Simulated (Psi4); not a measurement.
# CaF (SMILES [F][Ca]): UB3LYP/def2-TZVPP

Aim: the vertical ionisation energy of CaF at UB3LYP/def2-TZVPP, from 2 runs. 

Program for the calculation: Psi4 1.11.

17 further runs of the same task are left out: 17 that didn't finish.

## Step 1: The structure to begin with

CaF has 2 atoms, charge 0, and is taken as a doublet. SMILES: `[F][Ca]`. Geometry: relaxed at PBE0-D4/def2-TZVP.

Bond lengths: F1–Ca2 1.950 Å.

## Step 2: A single-point energy at UB3LYP/def2-TZVPP

calc.dat

```
memory 2.2 GB

molecule m {
  0 2
  F
  Ca 1 1.94967
  symmetry c1
}

set globals {
  basis def2-TZVPP
  reference uks
  puream true
  e_convergence 1e-09
  d_convergence 1e-08
  scf_type pk
  dft_radial_points 99
  dft_spherical_points 590
  maxiter 100
}

e = energy('b3lyp')
print_variables()
```

Launch:

```console
psi4 calc.dat calc.out -n 1
```

calc.out (excerpt; [...] marks lines left out):

```text
[...]
  Running in c1 symmetry.
[...]
  Nuclear repulsion =   48.855394974841914
[...]
  Multiplicity = 2
[...]
  Nalpha       = 15
  Nbeta        = 14
[...]
    Number of basis functions: 67
[...]
   @UKS iter   1:  -777.38967978221751   -4.25443e-01   1.00075e-02 DIIS/ADIIS
[...]
   @UKS iter  12:  -777.55008290091109   -1.13687e-12   2.01278e-09 DIIS
[...]
   @S^2 Observed:                7.500829047E-01
[...]
    Orbital Energies [Eh]
    ---------------------
    Alpha Occupied:
       1A   -145.368186     2A    -24.574800     3A    -15.411051
       4A    -12.543715     5A    -12.543715     6A    -12.541330
       7A     -1.792094     8A     -1.115154     9A     -1.070268
      10A     -1.070268    11A     -1.003786    12A     -0.346301
      13A     -0.338641    14A     -0.338641    15A     -0.150674
    Alpha Virtual:
      16A     -0.043962    17A     -0.043962    18A     -0.027100
      19A     -0.015561    20A     -0.015561    21A      0.027728
      22A      0.027728    23A      0.052004    24A      0.057733
      25A      0.102589    26A      0.102589    27A      0.179376
[...]
  @UKS Final Energy:  -777.55008290091109
   => Energetics <=
    Nuclear Repulsion Energy =             48.8553949748419143
    One-Electron Energy =               -1165.8518753412672595
    Two-Electron Energy =                 377.0287119201007044
    DFT Exchange-Correlation Energy =     -37.5823144545862462
    Empirical Dispersion Energy =           0.0000000000000000
    VV10 Nonlocal Energy =                  0.0000000000000000
    Total Energy =                       -777.5500829009109793
[...]
 Multipole Moments:
 ------------------------------------------------------------------------------------
     Multipole            Electronic (a.u.)      Nuclear  (a.u.)        Total (a.u.)
 ------------------------------------------------------------------------------------
 L = 1.  Multiply by 2.5417464519 to convert [e a0] to [Debye]
 Dipole X            :          0.0000000            0.0000000            0.0000000
 Dipole Y            :          0.0000000            0.0000000            0.0000000
 Dipole Z            :         -0.0012845            1.2687987            1.2675142
 Magnitude           :                                                    1.2675142
[...]
```

It took 15 s on 1 thread of Intel Xeon at 2.50GHz (Skylake/Cascade Lake), shared host; peak memory 0.46 GiB.

## Step 3: The singlet cation: energy and gradient at B3LYP/def2-TZVPP

input.json

```json
{
  "schema_name": "qcschema_input",
  "schema_version": 1,
  "molecule": {
    "schema_name": "qcschema_molecule",
    "schema_version": 2,
    "symbols": ["F", "Ca"],
    "geometry": [0.0, 0.0, -0.09138716, 0.0, 0.0, 3.59295518],
    "molecular_charge": 1,
    "molecular_multiplicity": 1,
    "fix_symmetry": "c1"
  },
  "driver": "gradient",
  "model": {
    "method": "b3lyp",
    "basis": "def2-TZVPP"
  },
  "keywords": {
    "reference": "rks",
    "puream": true,
    "e_convergence": 1e-09,
    "d_convergence": 1e-08,
    "scf_type": "pk",
    "dft_radial_points": 99,
    "dft_spherical_points": 590
  }
}
```

Launch:

```console
psi4 --qcschema input.json -n 1 --memory 2200MB
```

stdout (excerpt; [...] marks lines left out):

```text
[...]
  Running in c1 symmetry.
[...]
  Nuclear repulsion =   48.855394908823811
[...]
  Multiplicity = 1
[...]
  Nalpha       = 14
  Nbeta        = 14
[...]
    Number of basis functions: 67
[...]
   @RKS iter   1:  -777.16884379032206   -2.04607e-01   9.96082e-03 ADIIS/DIIS
[...]
   @RKS iter  11:  -777.32943845883358   -9.09495e-13   5.89342e-10 DIIS
[...]
    Orbital Energies [Eh]
    ---------------------
    Doubly Occupied:
       1A   -145.627373     2A    -24.774551     3A    -15.666326
       4A    -12.799496     5A    -12.799496     6A    -12.797756
       7A     -2.041539     8A     -1.343550     9A     -1.320404
      10A     -1.320404    11A     -1.217218    12A     -0.541136
      13A     -0.531188    14A     -0.531188
[...]
  @RKS Final Energy:  -777.32943845883358
   => Energetics <=
    Nuclear Repulsion Energy =             48.8553949088238113
    One-Electron Energy =               -1159.1310152544613175
    Two-Electron Energy =                 370.3936466726524372
    DFT Exchange-Correlation Energy =     -37.4474647858484886
    Empirical Dispersion Energy =           0.0000000000000000
    VV10 Nonlocal Energy =                  0.0000000000000000
    Total Energy =                       -777.3294384588334651
[...]
 Multipole Moments:
 ------------------------------------------------------------------------------------
     Multipole            Electronic (a.u.)      Nuclear  (a.u.)        Total (a.u.)
 ------------------------------------------------------------------------------------
 L = 1.  Multiply by 2.5417464519 to convert [e a0] to [Debye]
 Dipole X            :          0.0000000            0.0000000            0.0000000
 Dipole Y            :          0.0000000            0.0000000            0.0000000
 Dipole Z            :          2.1806623            1.2687987            3.4494611
 Magnitude           :                                                    3.4494611
[...]
  -Total Gradient:
     Atom            X                  Y                   Z
    ------   -----------------  -----------------  -----------------
       1       -0.000000000000     0.000000000000    -0.025306315789
       2       -0.000000000000     0.000000000000     0.025306296786
[...]
```

The result, in JSON:

```text
{
 "driver": "gradient",
 "model": {
  "method": "b3lyp",
  "basis": "def2-TZVPP"
 },
 "success": true,
 "return_result": [-9.572348670159759e-15, 1.9677047615182173e-14, -0.02530631578922954, -1.622262607692723e-13, 2.6581568199562835e-13, 0.025306296785977178],
 "properties": {
  "calcinfo_nbasis": 67,
  "calcinfo_nmo": 67,
  "calcinfo_nalpha": 14,
  "calcinfo_nbeta": 14,
  "calcinfo_natom": 2,
  "nuclear_repulsion_energy": 48.85539490882381,
  "return_energy": -777.3294384588336,
  "return_gradient": [-9.572348670159759e-15, 1.9677047615182173e-14, -0.02530631578922954, -1.622262607692723e-13, 2.6581568199562835e-13, 0.025306296785977178],
  "scf_one_electron_energy": -1159.1310152544613,
  "scf_two_electron_energy": 370.39364667265244,
  "scf_xc_energy": -37.44746478584849,
  "scf_dipole_moment": [1.053120844884303e-14, 8.147280731404561e-16, 3.4494610501911875],
  "scf_total_energy": -777.3294384588336,
  "scf_total_gradient": [-9.572348670159759e-15, 1.9677047615182173e-14, -0.02530631578922954, -1.622262607692723e-13, 2.6581568199562835e-13, 0.025306296785977178],
  "scf_iterations": 11
 }
}
```

It took 14 s on 1 thread of Intel Xeon at 2.50GHz (Skylake/Cascade Lake), shared host; peak memory 0.46 GiB.

## Step 4: What came out

At UB3LYP/def2-TZVPP:

| quantity | value |
| --- | --- |
| doublet CaF: total energy | -777.55008 Eh |
| doublet CaF: dipole moment | 3.22 D |
| doublet CaF: HOMO energy (highest over α and β) | -4.10 eV |
| doublet CaF: LUMO energy (lowest over α and β) | -2.39 eV |
| doublet CaF: ⟨S²⟩ | 0.750 |
| singlet cation: total energy | -777.32944 Eh |
| singlet cation: HOMO energy | -14.45 eV |
| singlet cation: LUMO energy | -7.80 eV |
| singlet cation: HOMO–LUMO gap | 6.66 eV |
| singlet cation: largest force on an atom | 1.301 eV/Å |
| vertical ionisation energy (to the singlet cation) | 6.004 eV |

**Reading.** Removing an electron at fixed nuclei costs 6.00 eV (579 kJ/mol). 
